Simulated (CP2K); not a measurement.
**PBE/DZVP-MOLOPT-SR-GTH (core potential) run of C2H7Ga (SMILES [CH3][GaH][CH3])**

Aim: the energy change on altering one bond length of C2H7Ga at PBE/DZVP-MOLOPT-SR-GTH (core potential), from 2 runs. 

The results are computed with CP2K 2026.2.

## Step 1: The molecule

The species is C2H7Ga (10 atoms), meant as a singlet with charge 0. As SMILES, `[CH3][GaH][CH3]`. Geometry: relaxed at PBE0-D4/def2-TZVP.

Bond lengths: C1–Ga2 1.971 Å, Ga2–C3 1.971 Å, C1–H4 1.096 Å, C1–H5 1.091 Å, C1–H6 1.092 Å, Ga2–H7 1.579 Å, C3–H8 1.096 Å, C3–H9 1.091 Å, C3–H10 1.092 Å. Some angles: C1–Ga2–C3 120.1°, C1–Ga2–H7 120.0°, C3–Ga2–H7 119.9°, Ga2–C1–H4 109.0°, Ga2–C1–H5 112.5°, Ga2–C1–H6 111.5°, Ga2–C3–H8 109.0°, Ga2–C3–H9 112.5°, Ga2–C3–H10 111.5°, H4–C1–H5 107.5°.

## Step 2: The energy at PBE/DZVP-MOLOPT-SR-GTH (core potential)

molecule.xyz reads:

```xyz
10

C     -1.063400     1.142800    -0.711800
Ga     0.649000     0.266100    -0.281300
C      0.681500    -1.321500     0.886900
H     -1.533700     0.614200    -1.548200
H     -0.935400     2.183800    -1.011500
H     -1.759700     1.095200     0.128600
H      1.997300     0.836500    -0.872600
H      0.687700    -0.994000     1.932300
H      1.569300    -1.935900     0.730500
H     -0.209600    -1.938300     0.750100
```

mol.inp reads:

```
&FORCE_EVAL
 METHOD QUICKSTEP
 &DFT
  BASIS_SET_FILE_NAME BASIS_MOLOPT
  POTENTIAL_FILE_NAME GTH_POTENTIALS
  CHARGE 0
  MULTIPLICITY 1
  &QS
   METHOD GPW
   EPS_DEFAULT 1.0E-10
  &END QS
  &MGRID
   CUTOFF 400
   REL_CUTOFF 50
   NGRIDS 4
  &END MGRID
  &POISSON
   PERIODIC NONE
   POISSON_SOLVER MULTIPOLE
  &END POISSON
  &SCF
   SCF_GUESS ATOMIC
   EPS_SCF 1.0E-06
   MAX_SCF 150
   ADDED_MOS 10
   &DIAGONALIZATION
    ALGORITHM STANDARD
   &END DIAGONALIZATION
   &MIXING
    METHOD BROYDEN_MIXING
    ALPHA 0.3
    NBUFFER 8
   &END MIXING
  &END SCF
  &XC
   &XC_FUNCTIONAL PBE
   &END XC_FUNCTIONAL
  &END XC
  &PRINT
   &MOMENTS
    PERIODIC F
    REFERENCE COM
    MAX_MOMENT 1
   &END MOMENTS
   &MO ON
    ENERGIES T
    OCCUPATION_NUMBERS T
    NDIGITS 6
    &EACH
     QS_SCF 0
    &END EACH
    ADD_LAST NUMERIC
   &END MO
   &HIRSHFELD OFF
   &END HIRSHFELD
  &END PRINT
 &END DFT
 &SUBSYS
  &CELL
   ABC [angstrom] 10.8 11.1 10.5
   PERIODIC NONE
  &END CELL
  &TOPOLOGY
   COORD_FILE_NAME molecule.xyz
   COORD_FILE_FORMAT XYZ
   &CENTER_COORDINATES
   &END CENTER_COORDINATES
  &END TOPOLOGY
  &KIND C
   BASIS_SET DZVP-MOLOPT-SR-GTH-q4
   POTENTIAL GTH-PBE-q4
  &END KIND
  &KIND Ga
   BASIS_SET DZVP-MOLOPT-SR-GTH-q13
   POTENTIAL GTH-PBE-q13
  &END KIND
  &KIND H
   BASIS_SET DZVP-MOLOPT-SR-GTH-q1
   POTENTIAL GTH-PBE-q1
  &END KIND
 &END SUBSYS
&END FORCE_EVAL

&GLOBAL
 PROJECT_NAME mol
 RUN_TYPE ENERGY
 PRINT_LEVEL MEDIUM
&END GLOBAL
```

Run with:

```
$ OMP_NUM_THREADS=1 cp2k.psmp -i mol.inp -o mol.out
```

The log of the run:

```text
CP2K| version string:                                       CP2K version 2026.2
 CP2K| Input file name                                                   mol.inp

 GLOBAL| Basis set file name                                        BASIS_MOLOPT
 GLOBAL| Potential file name                                      GTH_POTENTIALS
 GLOBAL| Coordinate file name                                       molecule.xyz
 GLOBAL| Method name                                                        CP2K
 GLOBAL| Project name                                                        mol
 GLOBAL| Run type                                                         ENERGY
 GLOBAL| FFT library                                                       FFTW3
 GLOBAL| Diagonalization library                                       ScaLAPACK
 GLOBAL| Global print level                                               MEDIUM
 GLOBAL| Total number of message passing processes                             1
 GLOBAL| Number of threads for this process                                    1
 GLOBAL| CPU model name                                                  UNKNOWN

 CELL| Volume [angstrom^3]:                                          1258.740000
 CELL| Vector a [angstrom]:      10.800     0.000     0.000   |a| =    10.800000
 CELL| Vector b [angstrom]:       0.000    11.100     0.000   |b| =    11.100000
 CELL| Vector c [angstrom]:       0.000     0.000    10.500   |c| =    10.500000
 CELL| Angle (b,c), alpha [degree]:                                    90.000000
 CELL| Angle (a,c), beta  [degree]:                                    90.000000
 CELL| Angle (a,b), gamma [degree]:                                    90.000000
 CELL| Numerically orthorhombic:                                             YES
 CELL| Periodicity                                                          NONE

 GENERATE|  Preliminary Number of Bonds generated:                             0
 GENERATE|  Achieved consistency in connectivity generation.

 PW_GRID| Information for grid number                                          1
 PW_GRID| Cutoff [a.u.]                                                     25.8
 PW_GRID| spherical cutoff:                                                   NO
 PW_GRID|   Bounds   1              0      49                Points:          50
 PW_GRID|   Bounds   2              0      49                Points:          50
 PW_GRID|   Bounds   3              0      49                Points:          50
 PW_GRID| Volume element (a.u.^3)  0.6796E-01     Volume (a.u.^3)      8494.3987
 PW_GRID| Grid span                                                    HALFSPACE

 DFT| Spin restricted Kohn-Sham (RKS) calculation                            RKS
 DFT| Multiplicity                                                             1
 DFT| Number of spin states                                                    1
 DFT| Charge                                                                   0
 DFT| Self-interaction correction (SIC)                                       NO
 DFT| Cutoffs: density                                              1.000000E-10
 DFT|          gradient                                             1.000000E-10
 DFT|          tau                                                  1.000000E-10
 DFT|          cutoff_smoothing_range                               0.000000E+00
 DFT| XC density smoothing                                                  NONE
 DFT| XC derivatives                                                          PW

 FUNCTIONAL| PBE:

 QS| Method:                                                                 GPW
 QS| Density plane wave grid type                        NON-SPHERICAL FULLSPACE
 QS| Number of grid levels:                                                    4
 QS| Density cutoff [a.u.]:                                                200.0
 QS| Multi grid cutoff [a.u.]: 1) grid level                               200.0
 QS|                           2) grid level                                66.7
 QS|                           3) grid level                                22.2
 QS|                           4) grid level                                 7.4
 QS| Grid level progression factor:                                          3.0
 QS| Relative density cutoff [a.u.]:                                        25.0
 QS| Interaction thresholds: eps_pgf_orb:                                1.0E-05
 QS|                         eps_filter_matrix:                          0.0E+00
 QS|                         eps_core_charge:                            1.0E-12
 QS|                         eps_rho_gspace:                             1.0E-10
 QS|                         eps_rho_rspace:                             1.0E-10
 QS|                         eps_gvg_rspace:                             1.0E-05
 QS|                         eps_ppl:                                    1.0E-02
 QS|                         eps_ppnl:                                   1.0E-07

 ATOMIC KIND INFORMATION

  1. Atomic kind: C                                     Number of atoms:       2

     Orbital Basis Set                                     DZVP-MOLOPT-SR-GTH-q4

       Number of orbital shell sets:                                           1
       Number of orbital shells:                                               5
       Number of primitive Cartesian functions:                                5
[... 129 lines left out ...]
  Step     Update method      Time    Convergence         Total energy    Change
[... 1 line left out ...]
  Decoupling Energy:                                               0.0000271356
[... 1 line left out ...]
  Decoupling Energy:                                               0.0000195235
[... 1 line left out ...]
  Decoupling Energy:                                               0.0000112085
[... 1 line left out ...]
  Decoupling Energy:                                               0.0000049385
[... 1 line left out ...]
  Decoupling Energy:                                               0.0000040728
[... 1 line left out ...]
  Decoupling Energy:                                               0.0000034101
[... 1 line left out ...]
  Decoupling Energy:                                               0.0000031460
[... 1 line left out ...]
  Decoupling Energy:                                               0.0000028557
[... 1 line left out ...]
  Decoupling Energy:                                               0.0000026327
[... 1 line left out ...]
  Decoupling Energy:                                               0.0000024795
[... 1 line left out ...]
  Decoupling Energy:                                               0.0000022302
[... 1 line left out ...]
  Decoupling Energy:                                               0.0000021385
[... 1 line left out ...]
  Decoupling Energy:                                               0.0000020572
[... 1 line left out ...]
  Decoupling Energy:                                               0.0000020303
[... 1 line left out ...]
  Decoupling Energy:                                               0.0000020247
[... 1 line left out ...]
  Decoupling Energy:                                               0.0000020232
[... 1 line left out ...]
  Decoupling Energy:                                               0.0000020235
[... 2 lines left out ...]
  *** SCF run converged in    17 steps ***

  Electronic density on regular grids:        -27.9999999994        0.0000000006
  Core density on regular grids:               27.9999999978       -0.0000000022
  Total charge density on r-space grids:       -0.0000000016
  Total charge density g-space grids:          -0.0000000016

  Overlap energy of the core charge distribution:               0.00000182403633
  Self energy of the core charge distribution:               -133.83725154477006
  Core Hamiltonian energy:                                     41.06763317427455
  Hartree energy:                                              18.85975971264699
  Exchange-correlation energy:                                -16.16665403726542

  Total energy:                                               -90.07651087107760

 MO| EIGENVALUES AND OCCUPATION NUMBERS
 MO|
 MO|  Index      Eigenvalue [a.u.]        Eigenvalue [eV]             Occupation
 MO|      1              -0.685721             -18.659404               2.000000
 MO|      2              -0.681077             -18.533037               2.000000
 MO|      3              -0.679064             -18.478267               2.000000
[... 20 lines of this table left out ...]
 MO|     24               0.217552               5.919902               0.000000
 MO| Sum:                                                              28.000000
 MO| E(Fermi):           -0.232718 a.u.         -6.332581 eV
 MO| Band gap:            0.173359 a.u.          4.717334 eV

 !-----------------------------------------------------------------------------!
                     Mulliken Population Analysis

 #  Atom  Element  Kind  Atomic population                           Net charge
       1     C        1          4.373238                             -0.373238
       2     Ga       2         12.750695                              0.249305
       3     C        1          4.373463                             -0.373463
[... 6 lines of this table left out ...]
      10     H        3          0.931094                              0.068906
 # Total charge                             28.000000                 -0.000000

 !-----------------------------------------------------------------------------!

 ELECTRIC/MAGNETIC MOMENTS
  Reference Point [Bohr]             10.73887018     10.56098537      9.23193864
  Charges
    Electronic=    -28.00000000    Core=    28.00000000    Total=     0.00000000
  Dipoles are based on the traditional operator.
  Dipole moment [Debye]
    X= -0.4634407E+00 Y= -0.1978627E+00 Z=  0.2089014E+00  Total=      0.5454968

 ENERGY| Total FORCE_EVAL ( QS ) energy [hartree]            -90.076510871077602

 MEMORY| Estimated peak process memory [MiB]                                1667

 -------------------------------------------------------------------------------
 ----                             MULTIGRID INFO                            ----
 -------------------------------------------------------------------------------
 count for grid        1:          15776          cutoff [a.u.]          200.00
 count for grid        2:           6475          cutoff [a.u.]           66.67
 count for grid        3:           5084          cutoff [a.u.]           22.22
 count for grid        4:           1055          cutoff [a.u.]            7.41
 total gridlevel count  :          28390

 -------------------------------------------------------------------------------
 -                                                                             -
 -                                T I M I N G                                  -
 -                                                                             -
 -------------------------------------------------------------------------------
 SUBROUTINE                       CALLS  ASD         SELF TIME        TOTAL TIME
                                MAXIMUM       AVERAGE  MAXIMUM  AVERAGE  MAXIMUM
 CP2K                                 1  1.0    0.108    0.108   28.106   28.106
 qs_energies                          1  2.0    0.000    0.000   27.472   27.472
 scf_env_do_scf                       1  3.0    0.000    0.000   26.892   26.892
 scf_env_do_scf_inner_loop           17  4.0    0.001    0.001   26.892   26.892
 qs_ks_update_qs_env                 17  5.0    0.000    0.000   20.100   20.100
 rebuild_ks_matrix                   17  6.0    0.000    0.000   20.099   20.099
 qs_ks_build_kohn_sham_matrix        17  7.0    0.002    0.002   20.099   20.099
 qs_vxc_create                       17  8.0    0.000    0.000   15.624   15.624
 xc_vxc_pw_create                    17  9.0    0.180    0.180   15.624   15.624
 fft_wrap_pw1pw2                    311 10.1    0.005    0.005   14.188   14.188
 fft_wrap_pw1pw2_200                206 11.4    1.984    1.984   13.800   13.800
 xc_rho_set_and_dset_create          17 10.0    0.123    0.123    9.688    9.688
 xc_pw_derive                       102 11.0    0.001    0.001    7.686    7.686
 fft3d_s                            312 12.0    6.752    6.752    6.756    6.756
 xc_functional_eval                  17 11.0    0.000    0.000    6.435    6.435
 -------------------------------------------------------------------------------

 -------------------------------------------------------------------------------
```

Wall time 29 s (1 thread of Arm Neoverse V2, shared host); peak memory 1.7 GiB.

[end of part 1 of 2]
